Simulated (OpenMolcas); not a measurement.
**F, step by step**

We compute a series of 9 runs (ROHF/def2-SVP, CASSCF(7,4)/def2-SVP, CASPT2(7,4)/def2-SVP, CASPT2[IPEA 0](7,4)/def2-SVP, SC-NEVPT2(7,4)/def2-SVP, PC-NEVPT2(7,4)/def2-SVP, MC-PDFT[tPBE](7,4)/def2-SVP, MC-PDFT[ftPBE](7,4)/def2-SVP, and more) of F. 

The results are computed with OpenMolcas 26.06.

70 further runs of the same task are left out: 70 set aside as unsound or not needed.

### Step 1. A single-point energy at ROHF/def2-SVP (run 1)

The input, step1.inp:

```
>>> EXPORT MOLCAS_PRINT=2

&GATEWAY
 BasLib=$CurrDir
 Coord
 1
 angstrom
 F        0.000000       0.000000       0.000000
 Basis=def2-SVP
 Group=NoSym

&SEWARD

&SCF
 UHF
 Spin=2
 PrOrbitals=1 1

&RASSCF
 FileOrb=$Project.UnaOrb
 Spin=2
 Nactel=1 0 0
 Inactive=4
 Ras2=1
 OutOrbitals=Canonical
 OrbListing=Nothing
```

The basis set def2-SVP is read from a file made from the Basis Set Exchange's data (not shown).

Command:

```bash
export MOLCAS_MEM=1860
pymolcas step1.inp > step1.log
```

The log of the run:

```text
--- Start Module: gateway ---
[...]
--- Stop Module: gateway /rc=_RC_ALL_IS_WELL_ ---
[...]
      Basis functions           14
[...]
--- Start Module: scf ---
[...]
       Convergence after   9 Iterations
[...]
::    Total SCF energy                                -99.2840512006
[...]
      Total spin, S                                     0.5012059072
[...]
--- Stop Module: scf /rc=_RC_ALL_IS_WELL_ ---
--- Start Module: rasscf ---
[...]
      Number of active orbitals                  1
[...]
      Spin quantum number                      0.5
[...]
      Active orbitals                            1
[...]
      Number of CSFs                             1
[...]
      Number of root(s) required                 1
[...]
      Convergence after  5 iterations
[...]
      printout of CI-coefficients larger than  0.05 for root  1
      energy=     -99.280473
      conf/sym  1     Coeff  Weight
             1  u   1.00000 1.00000
      Natural orbitals and occupation numbers for root  1
      sym 1:   1.000000
      ************************************************************************************************************************
      *                                                    Final results                                                     *
[...]
::    RASSCF root number  1 Total energy:    -99.28047308
[...]
      Total electronic charge=    9.000000
      Total            charge=   -0.000000
[...]
      Dipole Moment (debye):
      Origin of the operator (angstrom)=    0.0000    0.0000    0.0000
                   X=  2.6250E-17               Y=  3.7852E-16               Z= -1.5499E-16           Total=  4.0987E-16
      Quadrupole Moment (debye*angstrom):
[...]
--- Stop Module: rasscf /rc=_RC_ALL_IS_WELL_ ---
[...]
```

Wall time 1.6 s (1 thread of Intel Xeon 6975P-C (Granite Rapids), shared host); peak memory 0.37 GiB.

### Step 2. The F atom: the energy at CASSCF(7,4)/def2-SVP (run 2)

The input, step2.input:

```
* F CASSCF
>>> EXPORT MOLCAS_PRINT=2

&GATEWAY
  BASLIB = $CurrDir
  COORD
  1
  angstrom
  F        0.000000       0.000000       0.000000
  BASIS = def2-SVP
  GROUP = NoSym

&SEWARD

&RASSCF
  FILEORB = $CurrDir/step1.RasOrb
  SPIN = 2
  NACTEL = 7 0 0
  INACTIVE = 1
  RAS2 = 4
  ORBLISTING = Nothing
  ORBAPPEAR = Compact
```

The basis set def2-SVP is read from a file made from the Basis Set Exchange's data (not shown).

Run the same way, it converges to -99.28047 Eh (log not shown).

Runs 3 to 5 aren't shown in full; the table further down has their settings and results.

### Step 3. The F atom: a single-point energy at PC-NEVPT2(7,4)/def2-SVP (run 6)

The input, step6.inp:

```
&GATEWAY
BasLib
$CurrDir
Coord
1
angstrom
F        0.000000       0.000000       0.000000
Basis
def2-SVP
Group
NoSym
&SEWARD
&RASSCF
FileOrb
$CurrDir/step2.RasOrb
Spin
2
Nactel
7 0 0
Inactive
1
Ras2
4
OrbListing
Nothing
OrbAppear
Compact
&CASPT2
PC-NEVPT2
Frozen
1
```

The basis set def2-SVP is read from a file made from the Basis Set Exchange's data (not shown).

Run the same way, it converges to -99.40635 Eh (log not shown).

Runs 7 to 8 aren't shown in full; the table further down has their settings and results.

### Step 4. The F atom: the energy at MRCI(7,4)/def2-SVP (run 9)

The input, step9.input:

```
* F MRCI
>>> EXPORT MOLCAS_PRINT=2

&GATEWAY
 BasLib
 $CurrDir
 Coord
 1
 angstrom
 F        0.000000       0.000000       0.000000
 Basis
 def2-SVP
 Group
 NoSym

&SEWARD

&RASSCF
 FileOrb
 $CurrDir/step2.RasOrb
 Spin
 2
 Nactel
 7 0 0
 Inactive
 1
 Ras2
 4
 OrbListing
 Nothing
 OrbAppear
 Compact

&MOTRA
 LumOrb
 Frozen
 1

&GUGA
 Electrons
 7
 Spin
 2
 Inactive
 0
 Active
 4
 CIAll
 1

&MRCI
 SDCI
```

The basis set def2-SVP is read from a file made from the Basis Set Exchange's data (not shown).

Run the same way, it converges to -99.43073 Eh (log not shown).

### Step 5. All runs side by side

```
run                         level   active rule  inactive  energy (Eh)  dipole moment (D) of the reference  wall time
  1                 ROHF/def2-SVP             –         –   -99.280473                                0.00      1.6 s
  2          CASSCF(7,4)/def2-SVP  full valence         1   -99.280473                                0.00      1.4 s
  3          CASPT2(7,4)/def2-SVP  full valence         1   -99.424959                                0.00      1.4 s
  4  CASPT2[IPEA 0](7,4)/def2-SVP  full valence         1   -99.426855                                0.00      1.4 s
  5       SC-NEVPT2(7,4)/def2-SVP  full valence         1   -99.406070                                0.00      1.4 s
  6       PC-NEVPT2(7,4)/def2-SVP  full valence         1   -99.406346                                0.00      1.3 s
  7   MC-PDFT[tPBE](7,4)/def2-SVP  full valence         1   -99.530356                                0.00      1.3 s
  8  MC-PDFT[ftPBE](7,4)/def2-SVP  full valence         1   -99.561189                                0.00      1.4 s
  9            MRCI(7,4)/def2-SVP  full valence         1   -99.430731                                0.00      1.4 s
```

### Step 6. Outcome

```
                                     quantity         value
                  F atom, run 9: total energy  -99.43073 Eh
F atom, run 9: dipole moment (CASSCF density)        0.00 D
```

What this shows: Below the ROHF energy at the same shape and in the same basis (def2-SVP): CASSCF(7,4) +0.0 mEh; CASPT2(7,4) -144.5 mEh; CASPT2[IPEA 0](7,4) -146.4 mEh; SC-NEVPT2(7,4) -125.6 mEh; PC-NEVPT2(7,4) -125.9 mEh; MRCI(7,4) -150.3 mEh. Active-space methods hold only the correlation inside their space unless a perturbation or CI step follows. All runs together took 13 s, the longest 1.6 s.
